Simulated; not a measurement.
**H6O2W: molecular dynamics**

The plan is to follow the molecule's vibrations and see whether its bonds hold. The start is relaxed first. Runs: 100 steps of 1 fs under a Langevin thermostat at 300 K; 100 steps of 0.25 fs under a Langevin thermostat at 300 K; 100 steps of 0.5 fs under a Langevin thermostat, set from 400 K to 100 K by a schedule.

Program: an electronic-structure code. Level of theory: RKS B3LYP-D4/def2-SVP. These are calculated values, not measurements.

## Step 1: The structure to begin with

Bond lengths: W1–O2 1.940 Å, O2–H3 1.010 Å, W1–H4 1.720 Å, W1–O5 1.940 Å, O5–H6 1.010 Å, W1–H7 1.720 Å, W1–H8 1.720 Å, W1–H9 1.720 Å. Angles (14 of 17 angles, heavy atoms first): O2–W1–O5 90.0°, W1–O2–H3 109.5°, O2–W1–H4 90.0°, O2–W1–H7 90.0°, O2–W1–H8 90.0°, O2–W1–H9 180.0°, H4–W1–O5 90.0°, O5–W1–H7 90.0°, O5–W1–H8 180.0°, O5–W1–H9 90.0°, W1–O5–H6 109.5°, H4–W1–H7 180.0°, H4–W1–H8 90.0°, H4–W1–H9 90.0°.

Structure file:

```xyz
9

W     0.0000    0.0000    0.0000
O     0.0000    0.0000    1.9400
H    -0.9095   -0.2814    2.2771
H     1.7200    0.0000    0.0000
O     0.0000    1.9400    0.0000
H    -0.6343    2.2771   -0.7100
H    -1.7200    0.0000    0.0000
H     0.0000   -1.7200    0.0000
H     0.0000    0.0000   -1.7200
```

## Step 2: Relaxing the start

File input.yaml:

```yaml
crystal:
  periodic: [false, false, false]
  atoms:
    - { symbol: W, position_ang: [0.0, 0.0, 0.0] }
    - { symbol: O, position_ang: [0.0, 0.0, 1.94] }
    - { symbol: H, position_ang: [-0.9095, -0.2814, 2.2771] }
    - { symbol: H, position_ang: [1.72, 0.0, 0.0] }
    - { symbol: O, position_ang: [0.0, 1.94, 0.0] }
    - { symbol: H, position_ang: [-0.6343, 2.2771, -0.71] }
    - { symbol: H, position_ang: [-1.72, 0.0, 0.0] }
    - { symbol: H, position_ang: [0.0, -1.72, 0.0] }
    - { symbol: H, position_ang: [0.0, 0.0, -1.72] }
basis:
  gaussian: { orbitals: def2-SVP }
hamiltonian:
  xc: b3lyp
  dispersion: d4
relax:
  f_tol: 0.02
  max_steps: 40
```

Launch:

```
$ dft run input.yaml --threads 1 --pin off --max-ram 2048MiB --backend cpu --events-out ev --progress --plain --runs-dir out
```

The log of the run, cut to the lines that bear on the results:

```text
Warning: RAYON_NUM_THREADS=1 ignored (pool sized by the plan → 1); use --threads N
[...]
Functional definition: B3LYP
[...]
968 factors; integrals over basis functions are off by at most 2.1e-4 eV
[...]
mean field -6010.81307840 eV, -220.8933063559 hartree, gradient 5.6e-5 eV, S^2 0.000000; 0 other end points of the search recorded, 0 dependent functions left out
[...]
reference -6010.81339092 eV, -220.8933178405 hartree; 18, 18 occupied and 72, 72 virtual orbitals, 968 factors
relax step   1: F+E_penalty+E_count = -6011.07826419 eV  Δ(F+E_penalty+E_count) = +0.000e0 eV  max|allowed force component| = 6.107e0 eV/Å  Δτ_max = 0.0000 Å  (33 SCF iters, accepted)
[...]
relax step   4: F+E_penalty+E_count = -6014.95400560 eV  Δ(F+E_penalty+E_count) = -8.467e-1 eV  max|allowed force component| = 1.755e0 eV/Å  Δτ_max = 0.1921 Å  (39 SCF iters, accepted)
[...]
relax step   7: F+E_penalty+E_count = -6015.40244186 eV  Δ(F+E_penalty+E_count) = -5.268e-2 eV  max|allowed force component| = 4.053e-1 eV/Å  Δτ_max = 0.1995 Å  (38 SCF iters, accepted)
[...]
relax step  10: F+E_penalty+E_count = -6015.46196249 eV  Δ(F+E_penalty+E_count) = -2.504e-3 eV  max|allowed force component| = 1.150e-1 eV/Å  Δτ_max = 0.0410 Å  (32 SCF iters, accepted)
[...]
relax step  13: F+E_penalty+E_count = -6015.46533892 eV  Δ(F+E_penalty+E_count) = -3.237e-4 eV  max|allowed force component| = 2.757e-2 eV/Å  Δτ_max = 0.0088 Å  (35 SCF iters, accepted)
[...]
relax step  14: F+E_penalty+E_count = -6015.46541771 eV  Δ(F+E_penalty+E_count) = -7.879e-5 eV  max|allowed force component| = 3.484e-3 eV/Å  Δτ_max = 0.0071 Å  (35 SCF iters, accepted)
968 factors; integrals over basis functions are off by at most 3.7e-4 eV
[...]
mean field -6015.20542731 eV, -221.0547222008 hartree, gradient 1.1e-5 eV, S^2 0.000000; 1 other end points of the search recorded, 0 dependent functions left out
[...]
reference -6015.20572666 eV, -221.0547332020 hartree; 18, 18 occupied and 72, 72 virtual orbitals, 968 factors
Total energy: -6015.46571707 eV, -221.0642876731 hartree
Atom 0 at    -0.001353     0.395137     0.345907 Å, force    -0.001343     0.001988    -0.000272 eV/Å
Atom 1 at    -0.298322    -0.166844     2.131320 Å, force    -0.001788    -0.002545     0.002031 eV/Å
Atom 2 at    -0.578331    -0.975268     2.579624 Å, force     0.001447     0.001135    -0.000796 eV/Å
Atom 3 at     1.473928    -0.261510    -0.176433 Å, force     0.001967    -0.001666    -0.001226 eV/Å
Atom 4 at    -0.155484     2.142745    -0.370908 Å, force    -0.001199     0.002195    -0.003484 eV/Å
Atom 5 at    -0.360628     2.538163    -1.227954 Å, force     0.001166    -0.000631     0.002245 eV/Å
Atom 6 at    -1.469521    -0.152654    -0.243849 Å, force    -0.000343    -0.000701    -0.000070 eV/Å
Atom 7 at    -0.114705    -1.262611     0.036042 Å, force    -0.000230    -0.000105     0.000524 eV/Å
Atom 8 at    -0.039383    -0.041457    -1.286649 Å, force     0.000324     0.000329     0.001047 eV/Å
Dipole moment:    -0.120287     0.245363     0.219842 e Å
```

Wall time 59 s (1 thread of Arm Neoverse V2, shared host); peak memory 0.18 GiB.

Relaxation path:

```csv
step,energy from step 1 (eV),largest force component (eV/Å)
1,0.0000,6.1066
2,-1.8973,2.1980
3,-3.0291,1.9296
4,-3.8757,1.7550
5,-4.2014,1.7934
6,-4.2715,1.6136
7,-4.3242,0.4053
8,-4.3650,0.2628
9,-4.3812,0.1236
10,-4.3837,0.1150
11,-4.3866,0.0391
12,-4.3868,0.0561
13,-4.3871,0.0276
14,-4.3872,0.0035
```

Step 1 is the start.

After: Bond lengths: W1–O2 1.895 Å, O2–H3 0.966 Å, W1–H4 1.697 Å, W1–O5 1.895 Å, O5–H6 0.966 Å, W1–H7 1.674 Å, W1–H8 1.690 Å, W1–H9 1.690 Å. Angles (14 of 17 angles, heavy atoms first): O2–W1–O5 128.1°, W1–O2–H3 137.0°, O2–W1–H4 108.1°, O2–W1–H7 95.6°, O2–W1–H8 82.6°, O2–W1–H9 146.1°, H4–W1–O5 108.1°, O5–W1–H7 95.6°, O5–W1–H8 146.1°, O5–W1–H9 82.6°, W1–O5–H6 136.9°, H4–W1–H7 121.8°, H4–W1–H8 67.8°, H4–W1–H9 67.8°.

## Step 3: Run 1

100 steps of 1 fs under a Langevin thermostat at 300 K, from the relaxed start.

File input.yaml:

```yaml
crystal:
  periodic: [false, false, false]
  atoms:
    - { symbol: W, position_ang: [-0.001353, 0.395137, 0.345907] }
    - { symbol: O, position_ang: [-0.298322, -0.166844, 2.13132] }
    - { symbol: H, position_ang: [-0.578331, -0.975268, 2.579624] }
    - { symbol: H, position_ang: [1.473928, -0.26151, -0.176433] }
    - { symbol: O, position_ang: [-0.155484, 2.142745, -0.370908] }
    - { symbol: H, position_ang: [-0.360628, 2.538163, -1.227954] }
    - { symbol: H, position_ang: [-1.469521, -0.152654, -0.243849] }
    - { symbol: H, position_ang: [-0.114705, -1.262611, 0.036042] }
    - { symbol: H, position_ang: [-0.039383, -0.041457, -1.286649] }
basis:
  gaussian: { orbitals: def2-SVP }
hamiltonian:
  xc: b3lyp
  dispersion: d4
md:
  timestep: 1.0
  n_steps: 100
  ensemble: nvt_langevin
  temperature: 300.0
  initial_velocities: maxwell_boltzmann
  seed: 441899
  friction: 0.5
```

Launch:

```
$ dft run input.yaml --threads 1 --pin off --max-ram 2048MiB --backend cpu --events-out ev --progress --plain --runs-dir out
```

The log of the run, cut to the lines that bear on the results:

```text
Warning: RAYON_NUM_THREADS=1 ignored (pool sized by the plan → 1); use --threads N
[...]
[... 1 set-up line as earlier in the session ...]
[...]
967 factors; integrals over basis functions are off by at most 3.8e-4 eV
[...]
mean field -6015.20542462 eV, -221.0547221022 hartree, gradient 2.1e-5 eV, S^2 0.000000; 0 other end points of the search recorded, 0 dependent functions left out
[...]
reference -6015.20572372 eV, -221.0547330939 hartree; 18, 18 occupied and 72, 72 virtual orbitals, 967 factors
md step     0: t =     0.00 fs  T =   266.7 K  F+E_penalty+E_count = -6015.46541505 eV  E_kin = 0.310224 eV  (29 SCF iters)
[...]
md step    12: t =    12.00 fs  T =   311.4 K  F+E_penalty+E_count = -6015.33904236 eV  E_kin = 0.362217 eV  (33 SCF iters, 21 dispersion substeps)
[...]
md step    24: t =    24.00 fs  T =   127.3 K  F+E_penalty+E_count = -6015.28994172 eV  E_kin = 0.148052 eV  (34 SCF iters, 21 dispersion substeps)
[...]
md step    36: t =    36.00 fs  T =   274.6 K  F+E_penalty+E_count = -6015.29062676 eV  E_kin = 0.319497 eV  (33 SCF iters, 21 dispersion substeps)
[...]
md step    48: t =    48.00 fs  T =   325.3 K  F+E_penalty+E_count = -6015.30180192 eV  E_kin = 0.378419 eV  (33 SCF iters, 21 dispersion substeps)
md step    49: t =    49.00 fs  T =   228.5 K  F+E_penalty+E_count = -6015.28644640 eV  E_kin = 0.265818 eV  (33 SCF iters, 21 dispersion substeps)
```

## Step 4: The output, continued: dynamics from the start

The log, continued, cut to the lines that bear on the results:

```text
md step    50: t =    50.00 fs  T =   274.5 K  F+E_penalty+E_count = -6015.27318768 eV  E_kin = 0.319345 eV  (32 SCF iters, 21 dispersion substeps)
[...]
md step    62: t =    62.00 fs  T =   304.9 K  F+E_penalty+E_count = -6015.27340243 eV  E_kin = 0.354675 eV  (33 SCF iters, 21 dispersion substeps)
[...]
md step    74: t =    74.00 fs  T =   318.5 K  F+E_penalty+E_count = -6015.27504977 eV  E_kin = 0.370549 eV  (33 SCF iters, 23 dispersion substeps)
[...]
md step    86: t =    86.00 fs  T =   177.5 K  F+E_penalty+E_count = -6015.32012861 eV  E_kin = 0.206444 eV  (33 SCF iters, 23 dispersion substeps)
[...]
md step    98: t =    98.00 fs  T =   455.6 K  F+E_penalty+E_count = -6015.30390376 eV  E_kin = 0.530042 eV  (33 SCF iters, 21 dispersion substeps)
[...]
Total energy: -6015.23630136 eV, -221.0558568015 hartree
Atom 0 at     0.026149     0.428714     0.382723 Å, force     0.690347     0.088330    -1.475801 eV/Å
Atom 1 at    -0.361222    -0.141630     2.116226 Å, force     0.679186     1.322973     0.219431 eV/Å
Atom 2 at    -0.725524    -0.928795     2.450529 Å, force    -0.791641    -1.755969     0.922826 eV/Å
Atom 3 at     1.403682    -0.260704    -0.397136 Å, force    -0.024498     0.430378     0.498634 eV/Å
Atom 4 at    -0.148455     2.157440    -0.334974 Å, force     0.233461    -0.165201     1.175306 eV/Å
Atom 5 at    -0.407280     2.516413    -1.161112 Å, force    -0.363404     0.723364    -1.458766 eV/Å
Atom 6 at    -1.482826    -0.038016    -0.202731 Å, force     0.154959    -0.053703     0.154100 eV/Å
Atom 7 at     0.049040    -1.194675     0.081899 Å, force    -0.533004    -0.762927    -0.087239 eV/Å
Atom 8 at    -0.063462    -0.048378    -1.236432 Å, force    -0.045405     0.172754     0.051509 eV/Å
Dipole moment:    -0.111332     0.230968     0.193941 e Å
```

It took 6.7 min on 1 thread of Arm Neoverse V2, shared host; peak memory 0.17 GiB.

## Step 5: What the atoms did

The trajectory, every 4 steps (energies from step 0):

```csv
time (fs),T (K),potential energy change (meV/atom)
0.0,267,0.0
4.0,231,7.8
8.0,181,11.4
12.0,311,14.0
16.0,253,19.7
20.0,295,13.5
24.0,127,19.5
28.0,328,20.5
32.0,255,19.8
36.0,275,19.4
40.0,213,10.2
44.0,330,10.1
48.0,325,18.2
52.0,219,17.2
56.0,340,13.5
60.0,129,22.0
64.0,277,21.2
68.0,242,28.4
72.0,288,23.2
76.0,263,25.0
80.0,328,16.6
84.0,433,12.5
88.0,336,17.4
92.0,116,21.8
96.0,233,20.9
100.0,171,25.5
```

time (fs), T (K) and a bar:
```
      0.0        267 ############
      4.0        231 #######
      9.0        325 ##################
     13.0        297 ###############
     17.0        267 ############
     22.0        177 #
     26.0        236 ########
     30.0        344 ####################
     35.0        228 #######
     39.0        340 ####################
     43.0        167 
     48.0        325 ##################
     52.0        219 ######
     57.0        391 ##########################
     61.0        245 #########
     65.0        232 #######
     70.0        372 ########################
     74.0        319 ##################
     78.0        257 ##########
     83.0        425 ##############################
     87.0        218 ######
     91.0        253 ##########
     96.0        233 ########
    100.0        171
```

## Step 6: Positions and forces

Positions (Å) and forces (eV/Å):

```xyz
9
time_fs=12.0 T=311 dE=0.1264
W    -0.005    0.404    0.364   -0.117    0.511    1.149
O    -0.343   -0.115    2.171    0.196   -0.671    0.007
H    -0.516   -0.987    2.570   -0.076    0.451   -0.089
H     1.453   -0.195   -0.220    0.241   -0.158   -0.100
O    -0.154    2.127   -0.374    0.247   -0.215    1.007
H    -0.380    2.459   -1.223   -0.347    0.661   -1.363
H    -1.483   -0.031   -0.279   -0.054   -0.200   -0.023
H    -0.097   -1.225    0.023   -0.219   -0.512    0.329
H    -0.073   -0.136   -1.179    0.129    0.132   -0.917
9
time_fs=25.0 T=318 dE=0.1524
W    -0.009    0.410    0.381   -1.279   -1.476    0.436
O    -0.335   -0.111    2.176   -0.337   -0.917    0.430
H    -0.656   -0.959    2.562    0.320    0.851   -0.294
H     1.469   -0.107   -0.144    0.711   -0.472   -0.245
O    -0.152    2.129   -0.334   -0.221    0.444   -0.152
H    -0.422    2.506   -1.176    0.004    0.217   -0.242
H    -1.473   -0.239   -0.234    0.448    0.491    0.106
H    -0.231   -1.330    0.118    0.430    0.814    0.228
H    -0.004   -0.111   -1.208   -0.076    0.048   -0.266
9
time_fs=38.0 T=454 dE=0.1436
W    -0.008    0.399    0.365    1.718   -0.021    0.320
O    -0.342   -0.106    2.164    0.157   -0.259   -0.111
H    -0.551   -0.952    2.580   -0.151    0.026    0.092
H     1.557   -0.223   -0.178   -0.821    0.163    0.250
O    -0.163    2.149   -0.318    0.480   -0.805    1.711
H    -0.503    2.520   -1.097   -0.718    1.018   -1.955
H    -1.430   -0.101   -0.246   -0.766   -0.116   -0.390
H    -0.240   -1.240    0.025    0.129   -0.127    0.257
H    -0.043   -0.085   -1.246   -0.028    0.122   -0.173
9
time_fs=50.0 T=275 dE=0.1922
W     0.007    0.398    0.359   -1.458   -0.466   -0.698
O    -0.355   -0.090    2.127    0.215    0.022    0.668
H    -0.598   -0.835    2.684   -0.170   -0.210    0.005
H     1.499   -0.140   -0.192    0.336   -0.291    0.007
O    -0.185    2.146   -0.340   -0.627    0.631   -1.566
H    -0.488    2.563   -1.204    0.579   -0.717    1.496
H    -1.545   -0.171   -0.257    1.085    0.500    0.135
H    -0.201   -1.294    0.062    0.322    0.404    0.303
H     0.104   -0.135   -1.225   -0.282    0.127   -0.349
9
time_fs=62.0 T=305 dE=0.1920
W     0.015    0.405    0.371    0.631   -0.046   -1.267
O    -0.374   -0.112    2.102    0.170    0.362    0.939
H    -0.606   -0.893    2.591   -0.352   -0.698    0.415
H     1.528   -0.215   -0.179   -0.220    0.045    0.319
O    -0.203    2.146   -0.319    0.356    0.098    0.176
H    -0.282    2.477   -1.210   -0.290    0.358   -0.610
H    -1.406   -0.162   -0.253   -0.316    0.143   -0.348
H    -0.255   -1.216    0.113    0.409   -0.623   -0.074
H     0.155   -0.129   -1.277   -0.390    0.361    0.450
9
time_fs=75.0 T=271 dE=0.2096
W     0.015    0.413    0.372   -0.996   -0.551   -0.118
O    -0.365   -0.115    2.136    0.555   -1.169    1.427
H    -0.409   -0.978    2.636   -0.281    1.301   -0.874
H     1.462   -0.216   -0.226    0.242   -0.142    0.044
O    -0.143    2.181   -0.318    0.016   -0.120   -1.118
H    -0.288    2.451   -1.254   -0.006   -0.024    0.846
H    -1.421   -0.113   -0.291   -0.133    0.294   -0.044
H    -0.307   -1.278    0.215    0.447    0.272   -0.290
H    -0.056   -0.121   -1.244    0.157    0.140    0.127
9
time_fs=88.0 T=336 dE=0.1565
W     0.034    0.420    0.379    0.856    1.182   -0.026
O    -0.369   -0.152    2.125    0.178    0.152    0.484
H    -0.725   -0.955    2.512   -0.116   -0.199    0.116
H     1.410   -0.246   -0.365    0.166    0.084    0.248
O    -0.144    2.195   -0.341    0.275   -0.853    0.748
H    -0.364    2.524   -1.211   -0.187    0.247   -0.499
H    -1.366    0.000   -0.279   -1.237   -0.240   -0.245
H    -0.166   -1.249    0.186   -0.095   -0.029   -0.472
H    -0.116    0.007   -1.222    0.160   -0.344   -0.355
9
time_fs=100.0 T=171 dE=0.2294
W     0.026    0.429    0.383    0.690    0.088   -1.476
O    -0.361   -0.142    2.116    0.679    1.323    0.219
H    -0.726   -0.929    2.450   -0.792   -1.756    0.923
H     1.404   -0.261   -0.397   -0.025    0.430    0.499
O    -0.148    2.157   -0.335    0.234   -0.165    1.175
H    -0.407    2.516   -1.161   -0.363    0.723   -1.459
H    -1.483   -0.038   -0.203    0.155   -0.054    0.154
H     0.049   -1.195    0.082   -0.533   -0.763   -0.087
H    -0.064   -0.048   -1.236   -0.045    0.173    0.051
```

Reading of run 1. Against a set 300 K the second half averages 272 K with a spread of 74 K. A friction of 0.5 per fs wipes out velocities within 2 fs: the temperature is held, but the motion is overdamped and says nothing of rates. The bonding pattern survives the run.

## Step 7: Run 2

100 steps of 0.25 fs under a Langevin thermostat at 300 K, from the relaxed start.

input.yaml, as its differences from that of step 3:

```diff
@@ -18,3 +18,3 @@
 md:
-  timestep: 1.0
+  timestep: 0.25
   n_steps: 100
@@ -23,3 +23,3 @@
   initial_velocities: maxwell_boltzmann
-  seed: 441899
-  friction: 0.5
+  seed: 406062
+  friction: 0.02
```

Launch:

```
$ dft run input.yaml --threads 1 --pin off --max-ram 2048MiB --backend cpu --events-out ev --progress --plain --runs-dir out
```

The log of the run, cut to the lines that bear on the results:

```text
Warning: RAYON_NUM_THREADS=1 ignored (pool sized by the plan → 1); use --threads N
[...]
[... 1 set-up line as earlier in the session ...]
[...]
967 factors; integrals over basis functions are off by at most 3.8e-4 eV
[...]
mean field -6015.20542462 eV, -221.0547221022 hartree, gradient 2.1e-5 eV, S^2 0.000000; 0 other end points of the search recorded, 0 dependent functions left out
[...]
reference -6015.20572372 eV, -221.0547330939 hartree; 18, 18 occupied and 72, 72 virtual orbitals, 967 factors
md step     0: t =     0.00 fs  T =   266.7 K  F+E_penalty+E_count = -6015.46541505 eV  E_kin = 0.310224 eV  (29 SCF iters)
[...]
md step    12: t =     3.00 fs  T =   166.5 K  F+E_penalty+E_count = -6015.37997076 eV  E_kin = 0.193648 eV  (34 SCF iters, 7 dispersion substeps)
[...]
md step    24: t =     6.00 fs  T =   140.5 K  F+E_penalty+E_count = -6015.32363319 eV  E_kin = 0.163462 eV  (33 SCF iters, 7 dispersion substeps)
[...]
md step    36: t =     9.00 fs  T =   113.4 K  F+E_penalty+E_count = -6015.28069327 eV  E_kin = 0.131898 eV  (33 SCF iters, 7 dispersion substeps)
[...]
md step    48: t =    12.00 fs  T =    83.0 K  F+E_penalty+E_count = -6015.26253012 eV  E_kin = 0.096571 eV  (34 SCF iters, 7 dispersion substeps)
md step    49: t =    12.25 fs  T =    88.1 K  F+E_penalty+E_count = -6015.26567447 eV  E_kin = 0.102540 eV  (35 SCF iters, 7 dispersion substeps)
```

## Step 8: The log goes on: dynamics from the start

Output, continued, cut to the lines that bear on the results:

```text
md step    50: t =    12.50 fs  T =    93.2 K  F+E_penalty+E_count = -6015.26987838 eV  E_kin = 0.108434 eV  (35 SCF iters, 7 dispersion substeps)
[...]
md step    62: t =    15.50 fs  T =   194.9 K  F+E_penalty+E_count = -6015.34672792 eV  E_kin = 0.226684 eV  (33 SCF iters, 7 dispersion substeps)
[...]
md step    74: t =    18.50 fs  T =   180.2 K  F+E_penalty+E_count = -6015.34575619 eV  E_kin = 0.209688 eV  (35 SCF iters, 7 dispersion substeps)
[...]
md step    86: t =    21.50 fs  T =   184.7 K  F+E_penalty+E_count = -6015.33290554 eV  E_kin = 0.214820 eV  (34 SCF iters, 7 dispersion substeps)
[...]
md step    98: t =    24.50 fs  T =   189.4 K  F+E_penalty+E_count = -6015.32858836 eV  E_kin = 0.220374 eV  (33 SCF iters, 7 dispersion substeps)
[...]
Total energy: -6015.31746366 eV, -221.0588394609 hartree
Atom 0 at    -0.025136     0.402274     0.348013 Å, force     0.544519    -0.858526     1.066712 eV/Å
Atom 1 at    -0.225485    -0.219443     2.158709 Å, force     0.378217     1.097755    -0.745091 eV/Å
Atom 2 at    -0.493597    -1.022612     2.608684 Å, force    -0.135335    -0.331306    -0.012247 eV/Å
Atom 3 at     1.410328    -0.398259    -0.241099 Å, force    -0.579736     0.398427     0.116592 eV/Å
Atom 4 at    -0.091785     2.182533    -0.346245 Å, force    -0.231884    -0.594184     0.322784 eV/Å
Atom 5 at    -0.426279     2.657523    -1.110555 Å, force     0.034853     0.161080    -0.308164 eV/Å
Atom 6 at    -1.558622    -0.103272    -0.093830 Å, force    -0.016413    -0.034294     0.099331 eV/Å
Atom 7 at    -0.138988    -1.280679     0.177916 Å, force    -0.340839     0.066405    -0.464598 eV/Å
Atom 8 at    -0.338664    -0.093811    -1.230457 Å, force     0.346618     0.094642    -0.075318 eV/Å
Dipole moment:    -0.129216     0.278334     0.195536 e Å
```

Wall time 6.7 min (1 thread of Arm Neoverse V2, shared host); peak memory 0.17 GiB.

## Step 9: The trajectory

The trajectory, every 4 steps (energies from step 0):

```csv
time (fs),T (K),potential energy change (meV/atom)
0.0,267,0.0
1.0,237,1.2
2.0,221,4.5
3.0,166,9.5
4.0,129,12.7
5.0,122,14.7
6.0,141,15.8
7.0,121,16.8
8.0,111,18.6
9.0,113,20.5
10.0,93,21.8
11.0,79,22.7
12.0,83,22.5
13.0,113,20.5
14.0,149,17.5
15.0,185,14.4
16.0,184,12.2
17.0,187,11.5
18.0,193,12.3
19.0,167,14.2
20.0,166,15.5
21.0,170,15.2
22.0,196,14.0
23.0,199,13.4
24.0,203,14.1
25.0,180,16.5
```

time (fs), T (K) and a bar:
```
      0.0        267 ##############################
      1.0        237 #########################
      2.2        219 #######################
      3.2        156 #############
      4.2        129 ########
      5.5        124 ########
      6.5        130 #########
      7.5        115 ######
      8.8        117 ######
      9.8         96 ###
     10.8         75 
     12.0         83 #
     13.0        113 ######
     14.2        148 ###########
     15.2        193 ##################
     16.2        182 #################
     17.5        192 ##################
     18.5        180 ################
     19.5        167 ##############
     20.8        169 ###############
     21.8        184 #################
     22.8        185 #################
     24.0        203 ####################
     25.0        180 ################
```

[end of part 1 of 2]
